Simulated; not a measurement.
# Tellurium, beta-Sn type under PBE: ground state and equation of state

The plan for tellurium in the beta-Sn type structure: relax it, solve it on a dense k-mesh, switch on spin-orbit coupling, then scale the cell to 7 volumes from 88 to 112 % of the relaxed one and try a fit of the equation of state. The k-meshes are 11×11×8 for the relaxation; 20×20×10 for the dense run; 12×12×6 for spin-orbit coupling; 14×14×7 for the volumes.

Computed with an electronic-structure code (DFT PBE, plane waves (420 eV) with PAW, scalar-relativistic, unless a step says otherwise).

**1. The system as given**

The structure is tetragonal, space group I4_1/amd (No. 141). The conventional cell has a = 6.053 Å, b = 6.053 Å, c = 3.305 Å, α = 90.00°, β = 90.00°, γ = 90.00°. Around Te (site symmetry -4m2) lie 6 Te at 3.14 to 3.31 Å.

Coordinates:

```
Te
1.0
    -3.02671    3.02671    1.65258
     3.02671   -3.02671    1.65258
     3.02671    3.02671   -1.65258
Te
2
Direct
  0.00000 0.00000 0.00000
  0.75000 0.25000 0.50000
```

**2. Relaxation of the cell**

Contents of input.yaml:

```yaml
crystal:
  lattice:
    - [-3.0267059219, 3.0267059219, 1.6525814334]
    - [3.0267059219, -3.0267059219, 1.6525814334]
    - [3.0267059219, 3.0267059219, -1.6525814334]
  atoms:
    - { symbol: Te, position: [0.0, 0.0, 0.0] }
    - { symbol: Te, position: [0.75, 0.25, 0.5] }
hamiltonian:
  xc: pbe
  pseudopotentials:
    kind: paw
    paw:
      Te: "pseudopotentials/Te.paw"
basis:
  ecutwfc: 420
  fft_grid_basis: typed
kpoints:
  mp_grid: { grid: [11, 11, 8], shift: [0, 0, 0] }
magnetization:
  spin_polarized: false
scf:
  occupations: { method: fermi_dirac, width: 0.1 }
relax:
  max_steps: 60
  f_tol: 0.01
  cell: {}
```

Launch:

```
dft run input.yaml --threads 1 --pin off --max-ram 3584MiB --backend cpu --events-out ev --progress --plain --runs-dir out
```

Log:

```text
Warning: crystal.symmetry: narrowed to the stabiliser of the k-point mesh — unitary ops 16 → 4; excluded 12 operations that carry a point of the 11×11×8 mesh (shift [0, 0, 0]) off the mesh (the run samples exactly the mesh kpoints.mp_grid names, as under crystal.symmetry.detect: false, and its converged state has the mesh's symmetry, not the crystal's; ε∞, the Born charges and the force constants of a linear response (`dielectric:` by the response, `phonons.method: dfpt`) are averaged over those of the crystal's operations that the state keeps within a tolerance, where `mesh_tensors`, `unaveraged_element` or `gamma_mean_max_change_ev_ang2` stands beside them; a row that `dielectric.field_direction` solves alone is averaged likewise, with nothing beside; a Γ-centred mesh of equal divisions is mapped onto itself by every operation and keeps the whole group, as does a half-shifted one under kpoints.further_shifts: images)
Engine: dft, x86_64-unknown-linux-gnu
Pseudopotentials: kind: paw
Pseudopotential: Te, paw, valence charge 16, recommended cutoff 420 eV (normal), <dir>
Functional definition: PBE
  parameter kappa = 0.804
  parameter beta = 0.06672455060314922
  exchange = pbe_x(kappa = kappa, mu = beta*pi^2/3)
  correlation = pbe_c(beta = beta)
Crystal: 2 atoms, lattice volume = 60.557 Å³
Basis set: ecut = 420 eV, 1173 PW (Γ), exchange–correlation on 64×64×64 points (8 copies of the dense FFT grid, shifted against one another)
Bands: 20, of which v1, the nominal top of the filled ones, is band 16 counted from 1 (15 counted from 0)
Symmetry: 4 space group operations
k-points: 270 of 968
Non-local potential: Te, projectors of the file, l = 0: 2, l = 1: 2, l = 2: 2, l = 3: 2
PAW form: soft (Blöchl's): semilocal exchange-correlation on the pseudo side does not see the compensation charge
PAW one-centre angular grid: Te, 590 points (default); XC on 64 Gauss nodes
Initial density: superposition of atomic densities (neutral atoms: chi_scale 0, normalization atom), corrected by the library's trained network
Initial wavefunctions: pseudopotential atomic-orbital guess
Functional: x = pbe(κ = 0.804, μ = 0.2195149727645171), c = pbe(β = 0.06672455060314922)
SCF iter   1: F=—  HF=-13959.424801 eV  |F-HF|=—  |Δ(HF+E_count)|=         —  Δρ=1.90e-3  dr2=2.54e-3  ethr=1.77e-3  ⟨swp⟩=6.1  Hψ=27114  notcnv=0
preconditioner: auto → Kerker (q_TF=auto, 2.453 Å⁻¹)  [metal: Δε(μ)=0.006 eV  Ē_g=9.397 eV  σ=0.100 eV  W_gap=0.01  n_scr=16 (ndim 8)  ℏωp=16.5 eV  f_vac=0.000  D(μ)=1.35/eV (n_scr^D=4)]
SCF iter   2: F=—  HF=-13959.423273 eV  |F-HF|=—  |Δ(HF+E_count)|=   1.53e-3  Δρ=1.26e-3  dr2=1.04e-3  ethr=7.94e-6  ⟨swp⟩=3.0  Hψ=12432  notcnv=0
SCF iter   3: F=—  HF=-13959.423429 eV  |F-HF|=—  |Δ(HF+E_count)|=   1.56e-4  Δρ=4.56e-4  dr2=2.04e-4  ethr=3.26e-6  ⟨swp⟩=2.0  Hψ=7036  notcnv=0
SCF iter   4: F=—  HF=-13959.423401 eV  |F-HF|=—  |Δ(HF+E_count)|=   2.80e-5  Δρ=2.03e-4  dr2=2.44e-5  ethr=6.37e-7  ⟨swp⟩=2.0  Hψ=7028  notcnv=0
SCF iter   5: F=—  HF=-13959.423413 eV  |F-HF|=—  |Δ(HF+E_count)|=   1.22e-5  Δρ=6.26e-5  dr2=1.81e-6  ethr=7.62e-8  ⟨swp⟩=2.0  Hψ=9760  notcnv=0
SCF iter   6: F=—  HF=-13959.423411 eV  |F-HF|=—  |Δ(HF+E_count)|=   1.88e-6  Δρ=1.87e-5  dr2=1.79e-7  ethr=5.66e-9  ⟨swp⟩=2.0  Hψ=9755  notcnv=0
SCF iter   7: F=-13959.423411 eV  HF=-13959.423411 eV  |F-HF|=1.77e-8  |Δ(HF+E_count)|=   1.60e-7  Δρ=4.35e-6  dr2=1.22e-8  ethr=3.13e-10  ⟨swp⟩=4.9  Hψ=17769  notcnv=0
SCF 1 converged in 7 iterations: F = -13959.423411 eV  dr2 = 1.22e-8
relax step   1: F+E_penalty+E_count = -13959.42341110 eV  Δ(F+E_penalty+E_count) = +0.000e0 eV  max|allowed force component| = 2.881e-3 eV/Å  Δτ_max = 0.0000 Å  P = +3.338 GPa  Ω = 60.557 Å³  (7 SCF iters, dr2 threshold 1.00e-7 eV, accepted)
[... from here on, the SCF cycles and remarks between the steps are left out ...]
relax step   2: F+E_penalty+E_count = -13959.46784598 eV  Δ(F+E_penalty+E_count) = -4.443e-2 eV  max|allowed force component| = 1.320e-3 eV/Å  Δτ_max = 0.0004 Å  P = -1.406 GPa  Ω = 66.266 Å³  energy of the carried Pulay correction = -9.351e-4 eV  (5 SCF iters, dr2 threshold 2.00e-7 eV, accepted)
relax step   3: F+E_penalty+E_count = -13959.48387747 eV  Δ(F+E_penalty+E_count) = -1.603e-2 eV  max|allowed force component| = 7.728e-4 eV/Å  Δτ_max = 0.0001 Å  P = -0.547 GPa  Ω = 64.977 Å³  energy of the carried Pulay correction = -7.317e-4 eV  (5 SCF iters, dr2 threshold 2.00e-7 eV, accepted)
relax step   4: F+E_penalty+E_count = -13959.50117637 eV  Δ(F+E_penalty+E_count) = -1.730e-2 eV  max|allowed force component| = 2.472e-3 eV/Å  Δτ_max = 0.0006 Å  P = +1.222 GPa  Ω = 62.953 Å³  energy of the carried Pulay correction = -3.905e-4 eV  (5 SCF iters, dr2 threshold 2.00e-7 eV, accepted)
relax step   5: F+E_penalty+E_count = -13959.50718737 eV  Δ(F+E_penalty+E_count) = -6.011e-3 eV  max|allowed force component| = 3.596e-3 eV/Å  Δτ_max = 0.0009 Å  P = +0.069 GPa  Ω = 64.323 Å³  energy of the carried Pulay correction = -6.158e-4 eV  (5 SCF iters, dr2 threshold 2.00e-7 eV, accepted)
relax step   6: F+E_penalty+E_count = -13959.50747302 eV  Δ(F+E_penalty+E_count) = -2.857e-4 eV  max|allowed force component| = 6.773e-3 eV/Å  Δτ_max = 0.0002 Å  P = -0.025 GPa  Ω = 64.424 Å³  energy of the carried Pulay correction = -6.325e-4 eV  (3 SCF iters, dr2 threshold 1.63e-7 eV, accepted)
relax step   7: F+E_penalty+E_count = -13959.50986237 eV  Δ(F+E_penalty+E_count) = -2.389e-3 eV  max|allowed force component| = 2.704e-2 eV/Å  Δτ_max = 0.0051 Å  P = -0.486 GPa  Ω = 64.925 Å³  energy of the carried Pulay correction = -7.143e-4 eV  (5 SCF iters, dr2 threshold 8.26e-8 eV, accepted)
relax step   8: F+E_penalty+E_count = -13959.51619170 eV  Δ(F+E_penalty+E_count) = -6.329e-3 eV  max|allowed force component| = 3.769e-2 eV/Å  Δτ_max = 0.0158 Å  P = -0.974 GPa  Ω = 65.423 Å³  energy of the carried Pulay correction = -7.951e-4 eV  (5 SCF iters, dr2 threshold 2.00e-7 eV, accepted)
relax step   9: F+E_penalty+E_count = -13959.53965352 eV  Δ(F+E_penalty+E_count) = -2.346e-2 eV  max|allowed force component| = 4.219e-2 eV/Å  Δτ_max = 0.0132 Å  P = -1.356 GPa  Ω = 65.611 Å³  energy of the carried Pulay correction = -8.232e-4 eV  (5 SCF iters, dr2 threshold 2.00e-7 eV, accepted)
relax step  10: F+E_penalty+E_count = -13959.56431300 eV  Δ(F+E_penalty+E_count) = -2.466e-2 eV  max|allowed force component| = 2.439e-2 eV/Å  Δτ_max = 0.0135 Å  P = -0.954 GPa  Ω = 64.751 Å³  energy of the carried Pulay correction = -6.837e-4 eV  (5 SCF iters, dr2 threshold 2.00e-7 eV, accepted)
relax step  11: F+E_penalty+E_count = -13959.52395485 eV  Δ(F+E_penalty+E_count) = +4.036e-2 eV  max|allowed force component| = 3.665e-1 eV/Å  Δτ_max = 0.0792 Å  P = -0.766 GPa  Ω = 63.605 Å³  energy of the carried Pulay correction = -4.863e-4 eV  (6 SCF iters, dr2 threshold 2.00e-7 eV, rejected (line search))
relax step  12: F+E_penalty+E_count = -13959.58247139 eV  Δ(F+E_penalty+E_count) = -1.816e-2 eV  max|allowed force component| = 6.510e-2 eV/Å  Δτ_max = 0.0061 Å  P = +0.367 GPa  Ω = 63.317 Å³  energy of the carried Pulay correction = -4.460e-4 eV  (10 SCF iters, accepted)
relax step  13: F+E_penalty+E_count = -13959.58353961 eV  Δ(F+E_penalty+E_count) = -1.068e-3 eV  max|allowed force component| = 5.359e-2 eV/Å  Δτ_max = 0.0062 Å  P = -0.075 GPa  Ω = 64.180 Å³  energy of the carried Pulay correction = -5.807e-4 eV  (5 SCF iters, dr2 threshold 2.00e-7 eV, accepted)
relax step  14: F+E_penalty+E_count = -13959.58821684 eV  Δ(F+E_penalty+E_count) = -4.677e-3 eV  max|allowed force component| = 6.145e-3 eV/Å  Δτ_max = 0.0033 Å  P = -0.045 GPa  Ω = 63.946 Å³  energy of the carried Pulay correction = -5.459e-4 eV  (5 SCF iters, dr2 threshold 2.00e-7 eV, accepted)
relax step  15: F+E_penalty+E_count = -13959.58802273 eV  Δ(F+E_penalty+E_count) = +1.941e-4 eV  max|allowed force component| = 1.426e-2 eV/Å  Δτ_max = 0.0033 Å  P = +0.102 GPa  Ω = 63.761 Å³  energy of the carried Pulay correction = -5.165e-4 eV  (4 SCF iters, dr2 threshold 8.38e-8 eV, rejected (line search))
relax step  16: F+E_penalty+E_count = -13959.58851902 eV  Δ(F+E_penalty+E_count) = -3.022e-4 eV  max|allowed force component| = 5.656e-3 eV/Å  Δτ_max = 0.0007 Å  P = -0.056 GPa  Ω = 63.974 Å³  energy of the carried Pulay correction = -5.503e-4 eV  (7 SCF iters, accepted)
relax step  17: F+E_penalty+E_count = -13959.58836200 eV  Δ(F+E_penalty+E_count) = +1.570e-4 eV  max|allowed force component| = 1.190e-2 eV/Å  Δτ_max = 0.0037 Å  P = +0.151 GPa  Ω = 63.682 Å³  energy of the carried Pulay correction = -5.039e-4 eV  (4 SCF iters, dr2 threshold 7.33e-8 eV, rejected (line search))
relax step  18: F+E_penalty+E_count = -13959.58884657 eV  Δ(F+E_penalty+E_count) = -3.276e-4 eV  max|allowed force component| = 2.737e-4 eV/Å  Δτ_max = 0.0013 Å  P = +0.004 GPa  Ω = 63.919 Å³  energy of the carried Pulay correction = -5.415e-4 eV  (7 SCF iters, accepted)
relax step  19: F+E_penalty+E_count = -13959.58918754 eV  Δ(F+E_penalty+E_count) = -3.410e-4 eV  max|allowed force component| = 8.817e-3 eV/Å  Δτ_max = 0.0001 Å  P = -0.080 GPa  Ω = 63.976 Å³  energy of the carried Pulay correction = -5.509e-4 eV  (5 SCF iters, dr2 threshold 1.45e-8 eV, accepted)
relax step  20: F+E_penalty+E_count = -13959.58925120 eV  Δ(F+E_penalty+E_count) = -6.366e-5 eV  max|allowed force component| = 4.291e-3 eV/Å  Δτ_max = 0.0037 Å  P = +0.051 GPa  Ω = 63.861 Å³  energy of the carried Pulay correction = -5.318e-4 eV  (4 SCF iters, dr2 threshold 3.06e-8 eV, accepted)
relax step  21: F+E_penalty+E_count = -13959.58926044 eV  Δ(F+E_penalty+E_count) = -9.248e-6 eV  max|allowed force component| = 3.843e-5 eV/Å  Δτ_max = 0.0010 Å  P = +0.001 GPa  Ω = 63.906 Å³  energy of the carried Pulay correction = -5.392e-4 eV  (3 SCF iters, dr2 threshold 1.45e-8 eV, accepted)
relax step  22: F+E_penalty+E_count = -13959.59892932 eV  Δ(F+E_penalty+E_count) = -9.669e-3 eV  max|allowed force component| = 7.728e-6 eV/Å  Δτ_max = 0.0000 Å  P = +0.302 GPa  Ω = 63.906 Å³  stress off target by 8.02e-1 GPa  SCF on the basis re-selected at this cell (its energy is not comparable with the rows above)  (7 SCF iters)
relax step  23: F+E_penalty+E_count = -13959.60612114 eV  Δ(F+E_penalty+E_count) = -7.192e-3 eV  max|allowed force component| = 1.970e-2 eV/Å  Δτ_max = 0.0110 Å  P = +0.227 GPa  Ω = 63.966 Å³  energy of the carried Pulay correction = -1.521e-5 eV  (5 SCF iters, dr2 threshold 2.00e-7 eV, accepted)
relax step  24: F+E_penalty+E_count = -13959.61521868 eV  Δ(F+E_penalty+E_count) = -9.098e-3 eV  max|allowed force component| = 6.669e-2 eV/Å  Δτ_max = 0.0164 Å  P = +0.033 GPa  Ω = 63.712 Å³  energy of the carried Pulay correction = +1.801e-5 eV  (5 SCF iters, dr2 threshold 2.00e-7 eV, accepted)
relax step  25: F+E_penalty+E_count = -13959.62194339 eV  Δ(F+E_penalty+E_count) = -6.725e-3 eV  max|allowed force component| = 9.654e-2 eV/Å  Δτ_max = 0.0333 Å  P = -0.229 GPa  Ω = 63.254 Å³  energy of the carried Pulay correction = +8.404e-5 eV  (5 SCF iters, dr2 threshold 2.00e-7 eV, accepted)
relax step  26: F+E_penalty+E_count = -13959.62981607 eV  Δ(F+E_penalty+E_count) = -7.873e-3 eV  max|allowed force component| = 6.490e-2 eV/Å  Δτ_max = 0.0387 Å  P = +0.476 GPa  Ω = 62.780 Å³  energy of the carried Pulay correction = +1.599e-4 eV  (5 SCF iters, dr2 threshold 2.00e-7 eV, accepted)
relax step  27: F+E_penalty+E_count = -13959.64288552 eV  Δ(F+E_penalty+E_count) = -1.307e-2 eV  max|allowed force component| = 8.872e-2 eV/Å  Δτ_max = 0.0641 Å  P = +0.148 GPa  Ω = 64.050 Å³  energy of the carried Pulay correction = -4.705e-5 eV  (5 SCF iters, dr2 threshold 2.00e-7 eV, accepted)
relax step  28: F+E_penalty+E_count = -13959.68717302 eV  Δ(F+E_penalty+E_count) = -4.429e-2 eV  max|allowed force component| = 3.850e-2 eV/Å  Δτ_max = 0.1952 Å  P = +1.128 GPa  Ω = 67.674 Å³  energy of the carried Pulay correction = -6.054e-4 eV  (6 SCF iters, dr2 threshold 2.00e-7 eV, accepted)
relax step  29: F+E_penalty+E_count = -13959.70523736 eV  Δ(F+E_penalty+E_count) = -1.806e-2 eV  max|allowed force component| = 1.543e-1 eV/Å  Δτ_max = 0.0689 Å  P = +0.582 GPa  Ω = 72.083 Å³  energy of the carried Pulay correction = -1.231e-3 eV  (6 SCF iters, dr2 threshold 2.00e-7 eV, accepted)
relax step  30: F+E_penalty+E_count = -13959.69733866 eV  Δ(F+E_penalty+E_count) = +7.899e-3 eV  max|allowed force component| = 2.409e-1 eV/Å  Δτ_max = 0.0699 Å  P = -0.833 GPa  Ω = 74.796 Å³  energy of the carried Pulay correction = -1.587e-3 eV  (5 SCF iters, dr2 threshold 2.00e-7 eV, rejected (line search))
relax step  31: F+E_penalty+E_count = -13959.72058041 eV  Δ(F+E_penalty+E_count) = -1.534e-2 eV  max|allowed force component| = 2.073e-2 eV/Å  Δτ_max = 0.0189 Å  P = -0.021 GPa  Ω = 73.519 Å³  energy of the carried Pulay correction = -1.422e-3 eV  (10 SCF iters, accepted)
relax step  32: F+E_penalty+E_count = -13959.72063859 eV  Δ(F+E_penalty+E_count) = -5.818e-5 eV  max|allowed force component| = 1.123e-2 eV/Å  Δτ_max = 0.0033 Å  P = +0.535 GPa  Ω = 74.270 Å³  energy of the carried Pulay correction = -1.517e-3 eV  (4 SCF iters, dr2 threshold 2.00e-7 eV, accepted)
relax step  33: F+E_penalty+E_count = -13959.72330998 eV  Δ(F+E_penalty+E_count) = -2.671e-3 eV  max|allowed force component| = 2.498e-2 eV/Å  Δτ_max = 0.0391 Å  P = +0.068 GPa  Ω = 77.352 Å³  energy of the carried Pulay correction = -1.911e-3 eV  (5 SCF iters, dr2 threshold 2.00e-7 eV, accepted)
relax step  34: F+E_penalty+E_count = -13959.72394925 eV  Δ(F+E_penalty+E_count) = -6.393e-4 eV  max|allowed force component| = 1.681e-2 eV/Å  Δτ_max = 0.0036 Å  P = +0.021 GPa  Ω = 77.156 Å³  energy of the carried Pulay correction = -1.887e-3 eV  (4 SCF iters, dr2 threshold 1.50e-7 eV, accepted)
relax step  35: F+E_penalty+E_count = -13959.72458262 eV  Δ(F+E_penalty+E_count) = -6.334e-4 eV  max|allowed force component| = 2.198e-3 eV/Å  Δτ_max = 0.0106 Å  P = -0.006 GPa  Ω = 76.298 Å³  energy of the carried Pulay correction = -1.779e-3 eV  (5 SCF iters, dr2 threshold 1.77e-8 eV, accepted)
relax step  36: F+E_penalty+E_count = -13959.72467919 eV  Δ(F+E_penalty+E_count) = -9.657e-5 eV  max|allowed force component| = 1.899e-4 eV/Å  Δτ_max = 0.0040 Å  P = -0.001 GPa  Ω = 75.898 Å³  energy of the carried Pulay correction = -1.729e-3 eV  (6 SCF iters, accepted)
relax step  37: F+E_penalty+E_count = -13959.73240491 eV  Δ(F+E_penalty+E_count) = -7.726e-3 eV  max|allowed force component| = 8.892e-5 eV/Å  Δτ_max = 0.0000 Å  P = +0.196 GPa  Ω = 75.898 Å³  stress off target by 5.22e-1 GPa  SCF on the basis re-selected at this cell (its energy is not comparable with the rows above)  (6 SCF iters)
relax step  38: F+E_penalty+E_count = -13959.73313460 eV  Δ(F+E_penalty+E_count) = -7.297e-4 eV  max|allowed force component| = 1.013e-2 eV/Å  Δτ_max = 0.0065 Å  P = +0.008 GPa  Ω = 76.607 Å³  energy of the carried Pulay correction = -9.664e-5 eV  (4 SCF iters, dr2 threshold 2.00e-7 eV, accepted)
relax step  39: F+E_penalty+E_count = -13959.73318720 eV  Δ(F+E_penalty+E_count) = -5.259e-5 eV  max|allowed force component| = 8.223e-4 eV/Å  Δτ_max = 0.0033 Å  P = -0.006 GPa  Ω = 76.692 Å³  energy of the carried Pulay correction = -1.094e-4 eV  (5 SCF iters, dr2 threshold 6.41e-9 eV, accepted)
relax step  40: F+E_penalty+E_count = -13959.73329634 eV  Δ(F+E_penalty+E_count) = -1.091e-4 eV  max|allowed force component| = 8.071e-4 eV/Å  Δτ_max = 0.0000 Å  P = -0.006 GPa  Ω = 76.692 Å³  stress off target by 2.46e-2 GPa  SCF on the basis re-selected at this cell (its energy is not comparable with the rows above)  (5 SCF iters)
basis re-selected at this cell: Δ(F+E_penalty+E_count) = -1.091e-4 eV, ΔP = -0.000 GPa vs the last step (what re-selecting the basis moved, of the pressure what is left beyond the Pulay correction that the steps carried, after the strain that the cell walked since its last selection, with what the two solves' SCF thresholds leave and, on support functions, any second-order correction that the steps lacked; it is no measure of the basis error at this ecutwfc). The dense FFT grid was sized anew with the basis: this SCF ran on 36×36×45 points, the steps before it on 32×32×45, so part of this shift can come from that change (see relax.cell in the input reference). This SCF's stress stands 2.46e-2 GPa from its target on what of the cell is left free (relax.cell.stress_tol is 5.00e-2 GPa) and its largest allowed force component is 8.07e-4 eV/Å (relax.f_tol is 1.00e-2 eV/Å): within both
SCF converged after 5 iterations
Free energy (F): -13959.733296 eV
Harris-Foulkes:  -13959.733296 eV  (|F-HF|=1.82e-12)
Internal energy: -13959.710523 eV  (E = F + TS)
E sigma→0 (E₀):  -13959.721909 eV
Entropy (-TS):   -0.022774 eV (-11.387 meV/atom)
Fermi energy:    7.028829 eV
--- Per-component energies (eV) ---
  E_band       = -581.349040
  E_kinetic    = 359.281409
  E_local      = -2908.575197  (includes V_loc(G=0)·N_el)
  E_nonlocal   = -620.883249
  E_hartree    = 1777.235779
  E_xc         = -247.527607
  E_vxc        = -206.723810  (∫ρ·V_xc dr)
  E_paw        = -9324.023642  (= ΣΔE_a)
  E_vpaw       = -758.919221  (= ΣTr[D̂ρ^β])
  E_aug_tail   = -0.000375  (compensation charges beyond the density's cutoff)
  E_ewald      = -2995.217641
  E_smearing   = -0.022774  (= −TS)
  E_closure    = -0.000000  (closes the sum)
  Σ components = -13959.733296   (vs F -13959.733296, Δ=0.00e0)
--- Forces (eV/Å), atoms counted from 1 ---
  atom   1  Te     0.00080707    -0.00080707     0.00000000
  atom   2  Te    -0.00080707     0.00080707     0.00000000
  max |Σ_I F_I| component: 0.00e0 eV/Å
--- Stress (GPa, compression-positive) ---
        0.002800      -0.006804      -0.003190
       -0.006804       0.002800      -0.003190
       -0.003190      -0.003190      -0.023651
  P = ⅓ Tr σ = -0.0060 GPa (-0.060 kbar)
--- Relaxed structure (37 steps of the walk, 33 accepted, 3 SCFs on fresh bases) ---
  F+E_penalty+E_count = -13959.73329634 eV   max|allowed force component| = 8.071e-4 eV/Å   (the final SCF, on the basis selected at the relaxed cell)
  cell:  # Å, volume = 76.6923 Å³
    - [-3.392347526048862, 3.0034656835255835, 1.565165728893446]
    - [3.0034656835255835, -3.392347526048862, 1.565165728893446]
    - [4.113512172982373, 4.113512172982373, -2.2774035356942774]
  atoms:
    - { symbol: Te, position: [0.05819910062257225, -0.05819910062257225, 0.0] }
    - { symbol: Te, position: [0.6918008993774276, 0.30819910062257216, 0.49999999999999994] }
```

It took 14 min on 1 thread of Intel Xeon Platinum 8259CL at 2.50GHz (Skylake/Cascade Lake), shared host; peak memory 0.84 GiB.

The steps of the relaxation:

```csv
step,energy change (meV/atom),largest force (eV/Å),pressure (GPa),volume (Å³/atom),accepted
1,0.00,0.0029,3.34,30.278,yes
3,-30.23,0.0008,-0.55,32.488,yes
5,-41.89,0.0036,0.07,32.162,yes
7,-43.23,0.0270,-0.49,32.462,yes
9,-58.12,0.0422,-1.36,32.805,yes
11,-50.27,0.3665,-0.77,31.803,no
13,-80.06,0.0536,-0.07,32.090,yes
15,-82.31,0.0143,0.10,31.880,no
17,-82.48,0.0119,0.15,31.841,no
19,-82.89,0.0088,-0.08,31.988,yes
21,-82.92,0.0000,0.00,31.953,yes
23,-91.36,0.0197,0.23,31.983,yes
25,-99.27,0.0965,-0.23,31.627,yes
27,-109.74,0.0887,0.15,32.025,yes
29,-140.91,0.1543,0.58,36.042,yes
31,-148.58,0.0207,-0.02,36.760,yes
33,-149.95,0.0250,0.07,38.676,yes
35,-150.59,0.0022,-0.01,38.149,yes
37,-154.50,0.0001,0.20,37.949,yes
39,-154.89,0.0008,-0.01,38.346,yes
40,-154.94,0.0008,-0.01,38.346,yes
```

Steps that repeat a cell are solved on a basis chosen anew, so their changes of energy are no gain of the relaxation.

The cell of the run, before and after:

|  | before | after | change |
| --- | --- | --- | --- |
| a (Å) | 4.588 | 4.794 | +4.5 % |
| b (Å) | 4.588 | 4.794 | +4.5 % |
| c (Å) | 4.588 | 6.247 | +36.2 % |
| α (°) | 97.45 | 99.93 | +2.5 % |
| β (°) | 97.45 | 99.93 | +2.5 % |
| γ (°) | 137.78 | 141.28 | +2.5 % |
| volume (Å³/atom) | 30.278 | 38.346 | +26.6 % |
| shortest distance (Å) | 3.137 | 2.929 | -6.6 % |
| space group (spins left aside) | I4_1/amd | C2/c | changed |

[end of part 1 of 2]
